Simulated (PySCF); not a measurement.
# ReH₆S₆ (-2): ligand-field states, part 2 of 2

PySCF 2.14.0. Atoms count from 0.

### Step 5. Ligand-field states: state-averaged CASSCF (axial bond length × 1.05) in water

The job: settings as JSON, then the geometry in Å.

```
{"job": {"kind": "lf", "basis": {"metal": "x2c-TZVPall", "ligand": "x2c-SVPall"}, "nevpt": true, "solvent": "water", "reuse": true}, "charge": -2, "metal": "Re", "open_shell": "d3"}
Re     0.000000     0.000000     0.000000
S      0.000000     0.000000     2.488500
H      1.320000     0.000000     2.738500
S      0.000000     0.000000    -2.488500
H     -1.320000     0.000000    -2.738500
S      2.370000     0.000000     0.000000
H      2.620000     1.320000     0.000000
S     -2.370000     0.000000     0.000000
H     -2.620000    -1.320000     0.000000
S      0.000000     2.370000     0.000000
H      0.000000     2.620000     1.320000
S     -0.000000    -2.370000     0.000000
H     -0.000000    -2.620000    -1.320000
```

Level: state-averaged CASSCF of the metal d shell, SC-NEVPT2 on the averaged canonical orbitals, state-interaction spin-orbit coupling.

The log of the run:

```text
basis functions 219, electrons 179, active (3e, 5o)
start from the orbitals of the previous structure
stage 1: DIIS on the effective Fock matrix, level shift 0.30
cycle   1  E = -19081.2408384707  dE = -1.908e+04  max|g| = 4.860e+01
cycle   2  E = -19084.7259810282  dE = -3.485e+00  max|g| = 3.088e-01
cycle   3  E = -19084.8650975321  dE = -1.391e-01  max|g| = 1.016e-01
cycle   4  E = -19084.8752371569  dE = -1.014e-02  max|g| = 8.907e-02
cycle   5  E = -19084.8927087819  dE = -1.747e-02  max|g| = 4.012e-02
cycle   6  E = -19084.8969441726  dE = -4.235e-03  max|g| = 1.392e-02
cycle   7  E = -19084.8974306672  dE = -4.865e-04  max|g| = 1.477e-02
cycle   8  E = -19084.8979401957  dE = -5.095e-04  max|g| = 5.274e-03
cycle   9  E = -19084.8980529642  dE = -1.128e-04  max|g| = 2.851e-03
cycle  10  E = -19084.8980804661  dE = -2.750e-05  max|g| = 1.826e-03
...
cycle  32  E = -19084.8980934018  dE = -4.729e-11  max|g| = 4.720e-05
cycle  33  E = -19084.8980934023  dE = -5.639e-10  max|g| = 3.623e-05
cycle  34  E = -19084.8980934026  dE = -2.983e-10  max|g| = 3.045e-05
cycle  35  E = -19084.8980934028  dE = -1.419e-10  max|g| = 2.934e-05
cycle  36  E = -19084.8980934028  dE = -4.729e-11  max|g| = 3.035e-05
cycle  37  E = -19084.8980934031  dE = -3.020e-10  max|g| = 2.756e-05
cycle  38  E = -19084.8980934033  dE = -1.746e-10  max|g| = 2.363e-05
cycle  39  E = -19084.8980934034  dE = -1.455e-10  max|g| = 2.017e-05
cycle  40  E = -19084.8980934035  dE = -8.367e-11  max|g| = 1.786e-05
stage 2: quasi-Newton rotations from the point of smallest gradient
cycle  42  E = -19084.8980934037  dE = -1.455e-10  max|g| = 9.346e-06
converged average energy = -19084.8980934037

 mult deg   label        CASSCF/cm-1   NEVPT2/cm-1
   4   1   4Ag                 0.0           0.0
   2   1   2Ag             11768.8        9527.9
   2   1   2Ag             11894.0        9873.6
   2   1   2Ag             11130.3        9929.7
   2   1   2Ag             11374.3       10131.7
   2   1   2Ag             12236.8       10473.8
   2   1   2Ag             18901.0       16238.5
   2   1   2Ag             19286.5       17010.0
   2   1   2Ag             19774.9       17680.7
   4   1   4Ag             31096.5       33674.7
   4   1   4Ag             33137.9       36624.4
   4   1   4Ag             36169.0       38082.8
   4   1   4Ag             36835.9       38710.3
   2   1   2Ag             40017.5       40993.1
   4   1   4Ag             40919.6       41610.4
   2   1   2Ag             41911.3       42786.7
   2   1   2Ag             41342.3       42982.7
   2   1   2Ag             41673.1       43694.2
   2   1   2Ag             43319.9       43996.0
   4   1   4Ag             43681.7       45278.4
   2   1   2Ag             43824.4       45469.8
   2   1   2Ag             45089.4       45483.3
   2   1   2Ag             44628.3       45503.0
   2   1   2Ag             47773.0       47625.2
   2   1   2Ag             47796.2       47742.6
   2   1   2Ag             48792.5       47991.5
   2   1   2Ag             47322.7       48173.5
   2   1   2Ag             51997.4       50559.5
   2   1   2Ag             50457.4       50969.0
   2   1   2Ag             54335.1       52919.9
   2   1   2Ag             54538.7       53862.8
   2   1   2Ag             59969.1       57092.9
   2   1   2Ag             65071.2       61743.1
   4   1   4Ag             68631.1       71979.8
   4   1   4Ag             70578.8       74281.3
   4   1   4Ag             71235.5       75187.7
   2   1   2Ag             73975.2       76023.6
   2   1   2Ag             75583.7       77653.1
   2   1   2Ag             77115.5       78781.9
   2   1   2Ag             77342.4       79720.7
   2   1   2Ag             77435.4       79896.6
   2   1   2Ag             80445.1       80159.9
   2   1   2Ag             79581.7       81541.7
   2   1   2Ag             80896.3       81557.8
   2   1   2Ag             82628.6       83081.1
   2   1   2Ag             89541.0       86678.4
   2   1   2Ag             93121.8       90873.8
   2   1   2Ag             96967.2       93250.0
   2   1   2Ag            112087.3      112840.5
   2   1   2Ag            116856.6      116903.7

spin-orbit levels / cm-1
      0.00  x2  4Ag 0.95
     36.44  x2  4Ag 0.95
   8714.19  x2  2Ag 0.40 2Ag 0.17 2Ag 0.15
   9732.30  x2  2Ag 0.33 2Ag 0.30 2Ag 0.13
  10195.58  x2  2Ag 0.50 2Ag 0.23 2Ag 0.19
  10270.95  x2  2Ag 0.65 2Ag 0.14 2Ag 0.08
  11002.07  x2  2Ag 0.68 2Ag 0.15 2Ag 0.10
  17842.88  x2  2Ag 0.70 2Ag 0.15 2Ag 0.05
  17989.54  x2  2Ag 0.47 2Ag 0.25 2Ag 0.13
  19583.63  x2  2Ag 0.59 2Ag 0.26 2Ag 0.04
  33798.45  x2  4Ag 0.86 4Ag 0.07
  34150.60  x2  4Ag 0.88 4Ag 0.04
  36343.01  x2  4Ag 0.67 4Ag 0.19 4Ag 0.07
  37298.48  x2  4Ag 0.74 4Ag 0.08 4Ag 0.06
  38304.47  x2  4Ag 0.56 4Ag 0.26 4Ag 0.10
  38779.74  x2  4Ag 0.58 4Ag 0.28 4Ag 0.04
  39216.06  x2  4Ag 0.57 2Ag 0.14 4Ag 0.12
  39798.35  x2  4Ag 0.44 4Ag 0.20 4Ag 0.16
  41520.49  x2  2Ag 0.45 4Ag 0.15 4Ag 0.07
  41864.40  x2  4Ag 0.48 2Ag 0.18 2Ag 0.08
  42478.96  x2  4Ag 0.71 4Ag 0.06 2Ag 0.04
  42827.29  x2  2Ag 0.28 2Ag 0.23 4Ag 0.14
  44456.02  x2  2Ag 0.43 2Ag 0.17 4Ag 0.08
  44646.81  x2  2Ag 0.23 2Ag 0.17 4Ag 0.16
  45100.12  x2  2Ag 0.32 2Ag 0.32 4Ag 0.11
  45837.02  x2  2Ag 0.27 2Ag 0.20 4Ag 0.11
  46405.67  x2  4Ag 0.53 2Ag 0.07 2Ag 0.06
  46514.08  x2  4Ag 0.52 2Ag 0.15 2Ag 0.11
  46757.54  x2  2Ag 0.67 2Ag 0.08 2Ag 0.06
  47380.71  x2  2Ag 0.51 2Ag 0.28 4Ag 0.06
```

It took 66 s on 1 thread of Arm Neoverse V1, shared host; peak memory 0.69 GiB.

Warnings kept with the result: an active orbital is not mainly the metal shell.

An active orbital is only 60 % metal, under the run's own bar for a metal shell, so levels, ζ, ground spin and magnetism of this run may not be those of the metal's shell and are not read here.

### Step 6. Ligand-field states: state-averaged CASSCF (axial bond length × 1.1) in water

Settings changed since step 5:

```diff
@@ -2,6 +2,6 @@
 Re     0.000000     0.000000     0.000000
-S      0.000000     0.000000     2.488500
-H      1.320000     0.000000     2.738500
-S      0.000000     0.000000    -2.488500
-H     -1.320000     0.000000    -2.738500
+S      0.000000     0.000000     2.607000
+H      1.320000     0.000000     2.857000
+S      0.000000     0.000000    -2.607000
+H     -1.320000     0.000000    -2.857000
 S      2.370000     0.000000     0.000000
```

Level: state-averaged CASSCF of the metal d shell, SC-NEVPT2 on the averaged canonical orbitals, state-interaction spin-orbit coupling.

The log of the run:

```text
basis functions 219, electrons 179, active (3e, 5o)
start from the orbitals of the previous structure
stage 1: DIIS on the effective Fock matrix, level shift 0.30
cycle   1  E = -19084.2838105724  dE = -1.908e+04  max|g| = 2.149e+01
cycle   2  E = -19084.8725611603  dE = -5.888e-01  max|g| = 1.662e-01
cycle   3  E = -19084.9012730259  dE = -2.871e-02  max|g| = 5.954e-02
cycle   4  E = -19084.9057213408  dE = -4.448e-03  max|g| = 3.118e-02
cycle   5  E = -19084.9066322797  dE = -9.109e-04  max|g| = 1.623e-02
cycle   6  E = -19084.9070656932  dE = -4.334e-04  max|g| = 8.415e-03
cycle   7  E = -19084.9071826313  dE = -1.169e-04  max|g| = 4.049e-03
cycle   8  E = -19084.9072088248  dE = -2.619e-05  max|g| = 3.709e-03
cycle   9  E = -19084.9072305588  dE = -2.173e-05  max|g| = 2.373e-03
cycle  10  E = -19084.9072379511  dE = -7.392e-06  max|g| = 1.533e-03
...
cycle  34  E = -19084.9072421034  dE = -7.734e-09  max|g| = 2.291e-04
cycle  35  E = -19084.9072421113  dE = -7.905e-09  max|g| = 2.113e-04
cycle  36  E = -19084.9072421126  dE = -1.332e-09  max|g| = 2.122e-04
cycle  37  E = -19084.9072421151  dE = -2.474e-09  max|g| = 2.075e-04
cycle  38  E = -19084.9072421175  dE = -2.419e-09  max|g| = 2.018e-04
cycle  39  E = -19084.9072421205  dE = -3.005e-09  max|g| = 1.942e-04
cycle  40  E = -19084.9072421225  dE = -1.957e-09  max|g| = 1.891e-04
stage 2: quasi-Newton rotations from the point of smallest gradient
cycle  42  E = -19084.9072421422  dE = -1.974e-08  max|g| = 8.626e-05
cycle  43  E = -19084.9072421560  dE = -1.376e-08  max|g| = 3.831e-05
cycle  44  E = -19084.9072421574  dE = -1.430e-09  max|g| = 9.820e-06
converged average energy = -19084.9072421574

 mult deg   label        CASSCF/cm-1   NEVPT2/cm-1
   4   1   4Ag                 0.0           0.0
   2   1   2Ag             11190.8        8231.1
   2   1   2Ag             11568.2        9076.3
   2   1   2Ag             11227.8        9776.6
   2   1   2Ag             11680.2       10096.4
   2   1   2Ag             12312.0       10471.6
   2   1   2Ag             19014.0       16531.0
   2   1   2Ag             19943.3       18463.7
   2   1   2Ag             20926.6       19829.6
   4   1   4Ag             25644.4       28097.5
   4   1   4Ag             30956.5       32494.8
   4   1   4Ag             29367.7       33484.4
   2   1   2Ag             34718.0       35616.4
   2   1   2Ag             36968.2       37563.8
   2   1   2Ag             36708.2       38142.8
   4   1   4Ag             36744.2       39142.8
   2   1   2Ag             38926.3       39481.7
   2   1   2Ag             37958.3       40622.7
   4   1   4Ag             40489.5       41060.4
   2   1   2Ag             41123.2       41329.3
   2   1   2Ag             41554.7       41879.1
   2   1   2Ag             40183.9       42383.2
   2   1   2Ag             46168.5       46465.8
   2   1   2Ag             46903.8       46780.6
   2   1   2Ag             47382.0       46849.6
   4   1   4Ag             45040.2       47255.3
   2   1   2Ag             48154.6       48571.7
   2   1   2Ag             51915.0       50310.9
   2   1   2Ag             53016.5       51276.1
   2   1   2Ag             51837.8       52889.3
   2   1   2Ag             56064.3       55834.4
   2   1   2Ag             58197.9       57020.5
   2   1   2Ag             66208.4       63268.9
   4   1   4Ag             63206.2       66443.3
   2   1   2Ag             65518.6       67928.1
   2   1   2Ag             68578.7       69885.4
   4   1   4Ag             66652.5       70587.1
   4   1   4Ag             67652.0       72085.4
   2   1   2Ag             71845.7       73330.9
   2   1   2Ag             73952.7       73764.1
   2   1   2Ag             71734.5       73987.1
   2   1   2Ag             73193.5       76037.9
   2   1   2Ag             76389.4       77510.3
   2   1   2Ag             76103.5       78596.1
   2   1   2Ag             78200.0       79284.5
   2   1   2Ag             87656.4       85199.8
   2   1   2Ag             93349.9       91913.8
   2   1   2Ag             98417.0       94397.9
   2   1   2Ag            103606.0      104739.7
   2   1   2Ag            113031.5      113015.4

spin-orbit levels / cm-1
      0.00  x2  4Ag 0.94
     76.42  x2  4Ag 0.95
   7685.12  x2  2Ag 0.58 2Ag 0.15 2Ag 0.09
   9319.46  x2  2Ag 0.66 2Ag 0.19 2Ag 0.04
   9870.56  x2  2Ag 0.43 2Ag 0.32 2Ag 0.08
  10237.05  x2  2Ag 0.46 2Ag 0.39 2Ag 0.05
  11100.09  x2  2Ag 0.74 2Ag 0.07 2Ag 0.05
  18013.28  x2  2Ag 0.79 2Ag 0.05 2Ag 0.04
  19291.85  x2  2Ag 0.71 2Ag 0.19 2Ag 0.04
  21465.82  x2  2Ag 0.68 2Ag 0.19
  28436.83  x2  4Ag 0.88 4Ag 0.05
  28829.97  x2  4Ag 0.90
  32054.59  x2  4Ag 0.58 4Ag 0.33 2Ag 0.04
  33343.21  x2  4Ag 0.67 4Ag 0.16 4Ag 0.05
  34182.10  x2  4Ag 0.51 2Ag 0.25 4Ag 0.14
  35291.07  x2  4Ag 0.54 4Ag 0.28 2Ag 0.06
  36707.86  x2  2Ag 0.57 4Ag 0.22 4Ag 0.13
  37905.26  x2  2Ag 0.45 2Ag 0.18 2Ag 0.13
  38803.15  x2  4Ag 0.68 4Ag 0.08 2Ag 0.08
  39210.71  x2  4Ag 0.45 2Ag 0.21 4Ag 0.13
  39900.50  x2  4Ag 0.44 2Ag 0.22 2Ag 0.17
  40738.52  x2  2Ag 0.52 2Ag 0.18 2Ag 0.11
  41636.36  x2  4Ag 0.63 2Ag 0.09 4Ag 0.05
  41946.00  x2  4Ag 0.36 2Ag 0.28 2Ag 0.16
  42348.09  x2  2Ag 0.25 4Ag 0.23 2Ag 0.14
  43056.47  x2  2Ag 0.44 4Ag 0.21 4Ag 0.14
  43336.00  x2  2Ag 0.55 2Ag 0.22 2Ag 0.13
  43706.55  x2  2Ag 0.88 2Ag 0.03
  46112.19  x2  2Ag 0.34 2Ag 0.21 4Ag 0.20
  46883.00  x2  2Ag 0.33 2Ag 0.30 4Ag 0.12
```

It took 68 s on 1 thread of Arm Neoverse V1, shared host; peak memory 0.69 GiB.

Warnings kept with the result: an active orbital is not mainly the metal shell.

An active orbital is only 60 % metal, under the run's own bar for a metal shell, so levels, ζ, ground spin and magnetism of this run may not be those of the metal's shell and are not read here.

### Step 7. Ligand-field states: state-averaged CASSCF (axial bond length × 1.2) in water

Settings changed since step 6:

```diff
@@ -2,6 +2,6 @@
 Re     0.000000     0.000000     0.000000
-S      0.000000     0.000000     2.607000
-H      1.320000     0.000000     2.857000
-S      0.000000     0.000000    -2.607000
-H     -1.320000     0.000000    -2.857000
+S      0.000000     0.000000     2.844000
+H      1.320000     0.000000     3.094000
+S      0.000000     0.000000    -2.844000
+H     -1.320000     0.000000    -3.094000
 S      2.370000     0.000000     0.000000
```

Method: state-averaged CASSCF of the metal d shell, SC-NEVPT2 on the averaged canonical orbitals, state-interaction spin-orbit coupling.

The log of the run:

```text
basis functions 219, electrons 179, active (3e, 5o)
start from the orbitals of the previous structure
stage 1: DIIS on the effective Fock matrix, level shift 0.30
cycle   1  E = -19083.7107630010  dE = -1.908e+04  max|g| = 2.199e+01
cycle   2  E = -19084.8119697489  dE = -1.101e+00  max|g| = 2.345e-01
cycle   3  E = -19084.8857464692  dE = -7.378e-02  max|g| = 1.114e-01
cycle   4  E = -19084.8976979015  dE = -1.195e-02  max|g| = 6.255e-02
cycle   5  E = -19084.9026677521  dE = -4.970e-03  max|g| = 3.412e-02
cycle   6  E = -19084.9038270694  dE = -1.159e-03  max|g| = 1.609e-02
cycle   7  E = -19084.9042524371  dE = -4.254e-04  max|g| = 8.633e-03
cycle   8  E = -19084.9043861476  dE = -1.337e-04  max|g| = 5.537e-03
cycle   9  E = -19084.9044339467  dE = -4.780e-05  max|g| = 3.597e-03
cycle  10  E = -19084.9044511696  dE = -1.722e-05  max|g| = 2.251e-03
...
cycle  32  E = -19084.9044632574  dE =  5.095e-08  max|g| = 5.253e-04
cycle  33  E = -19084.9044631783  dE =  7.903e-08  max|g| = 5.913e-04
cycle  34  E = -19084.9044630431  dE =  1.353e-07  max|g| = 6.902e-04
cycle  35  E = -19084.9044628460  dE =  1.971e-07  max|g| = 8.084e-04
cycle  36  E = -19084.9044625141  dE =  3.319e-07  max|g| = 9.721e-04
cycle  37  E = -19084.9044620030  dE =  5.111e-07  max|g| = 1.176e-03
stage 2: quasi-Newton rotations from the point of smallest gradient
cycle  39  E = -19084.9044634947  dE = -1.350e-07  max|g| = 1.213e-04
cycle  40  E = -19084.9044635244  dE = -2.973e-08  max|g| = 9.239e-05
cycle  41  E = -19084.9044635431  dE = -1.866e-08  max|g| = 2.123e-05
cycle  42  E = -19084.9044635438  dE = -7.130e-10  max|g| = 6.032e-06
converged average energy = -19084.9044635438

 mult deg   label        CASSCF/cm-1   NEVPT2/cm-1
   4   1   4Ag                 0.0           0.0
   2   1   2Ag             10203.7        5349.8
   2   1   2Ag             10809.0        6517.9
   2   1   2Ag             11181.3       10067.8
   2   1   2Ag             12385.7       10422.9
   2   1   2Ag             11793.8       10538.7
   2   1   2Ag             18715.3       16683.3
   4   1   4Ag             16203.9       18099.2
   2   1   2Ag             20227.7       20441.8
   2   1   2Ag             22062.4       22583.8
   4   1   4Ag             21338.7       22779.2
   2   1   2Ag             25828.4       26176.5
   4   1   4Ag             22161.5       26814.1
   2   1   2Ag             28079.8       27995.2
   2   1   2Ag             28628.3       28254.0
   2   1   2Ag             30707.4       31946.7
   2   1   2Ag             30852.6       33084.2
   2   1   2Ag             33231.6       33666.6
   2   1   2Ag             33137.0       34112.4
   2   1   2Ag             33176.0       34307.4
   4   1   4Ag             37110.0       39329.0
   4   1   4Ag             40439.0       40709.3
   2   1   2Ag             43627.1       43862.5
   2   1   2Ag             48255.4       45520.0
   2   1   2Ag             47419.0       46549.0
   2   1   2Ag             46755.5       46954.4
   2   1   2Ag             48438.5       48506.1
   4   1   4Ag             46720.7       49906.3
   2   1   2Ag             52246.0       50166.1
   2   1   2Ag             50357.6       52389.7
   2   1   2Ag             52727.0       53085.9
   2   1   2Ag             54165.9       55100.5
   4   1   4Ag             54598.6       56863.2
   2   1   2Ag             58315.7       58886.8
   2   1   2Ag             59015.6       59517.7
   2   1   2Ag             58391.4       59626.5
   4   1   4Ag             59715.5       63511.4
   2   1   2Ag             63036.6       63667.8
   2   1   2Ag             63860.5       64307.9
   2   1   2Ag             67743.5       65406.8
   4   1   4Ag             60939.9       65567.6
   2   1   2Ag             66008.6       68716.1
   2   1   2Ag             68777.1       69959.2
   2   1   2Ag             69507.1       72130.0
   2   1   2Ag             70374.7       72413.3
   2   1   2Ag             87390.5       84519.7
   2   1   2Ag             88663.6       89376.4
   2   1   2Ag             95474.4       94147.0
   2   1   2Ag            101129.4       96084.5
   2   1   2Ag            106264.0      105612.6

spin-orbit levels / cm-1
      0.00  x2  4Ag 0.87 2Ag 0.05
    286.46  x2  4Ag 0.94
   5345.69  x2  2Ag 0.63 2Ag 0.19 4Ag 0.10
   7447.48  x2  2Ag 0.69 2Ag 0.22 2Ag 0.03
  10369.50  x2  2Ag 0.42 2Ag 0.40 2Ag 0.06
  10440.69  x2  2Ag 0.46 2Ag 0.33 2Ag 0.13
  11287.11  x2  2Ag 0.72 2Ag 0.12 2Ag 0.04
  17791.41  x2  2Ag 0.65 4Ag 0.09 4Ag 0.08
  19045.96  x2  4Ag 0.83 4Ag 0.04 4Ag 0.03
  19339.29  x2  4Ag 0.80 2Ag 0.12
  20953.87  x2  2Ag 0.66 4Ag 0.17 2Ag 0.07
  23482.89  x2  4Ag 0.54 2Ag 0.21 4Ag 0.10
  24030.42  x2  2Ag 0.44 4Ag 0.16 4Ag 0.12
  24771.33  x2  4Ag 0.71 2Ag 0.10 2Ag 0.05
  26447.96  x2  2Ag 0.68 4Ag 0.19
  28144.96  x2  4Ag 0.33 2Ag 0.28 4Ag 0.11
  28673.01  x2  4Ag 0.39 2Ag 0.30 2Ag 0.14
  29683.40  x2  4Ag 0.48 2Ag 0.16 2Ag 0.15
  30787.56  x2  2Ag 0.39 2Ag 0.34 4Ag 0.21
  33214.32  x2  2Ag 0.63 2Ag 0.17 2Ag 0.06
  34719.56  x2  2Ag 0.44 2Ag 0.19 2Ag 0.12
  35335.73  x2  2Ag 0.65 2Ag 0.12 2Ag 0.09
  35773.93  x2  2Ag 0.54 2Ag 0.31 2Ag 0.04
  36150.75  x2  2Ag 0.50 2Ag 0.24 2Ag 0.14
  39360.01  x2  4Ag 0.67 4Ag 0.25
  39965.29  x2  4Ag 0.84 4Ag 0.08
  41405.05  x2  4Ag 0.76 4Ag 0.06 2Ag 0.06
  42274.96  x2  4Ag 0.64 4Ag 0.19 2Ag 0.05
  45415.18  x2  2Ag 0.65 4Ag 0.11 2Ag 0.09
  46298.65  x2  2Ag 0.31 2Ag 0.26 2Ag 0.16
```

Run time: 68 s. Hardware: 1 thread of Arm Neoverse V1, shared host; peak memory 0.69 GiB.

Warnings kept with the result: an active orbital is not mainly the metal shell.

An active orbital is only 60 % metal, under the run's own bar for a metal shell, so levels, ζ, ground spin and magnetism of this run may not be those of the metal's shell and are not read here.

### Step 8. Outcome

What follows sums up all 2 parts.

| quantity | value |
| --- | --- |
| ligand-field states | no level gives a usable value |

In words: Steps 2, 3, 4, 5, 6, 7 are set aside: its active space failed the test for the metal's shell.
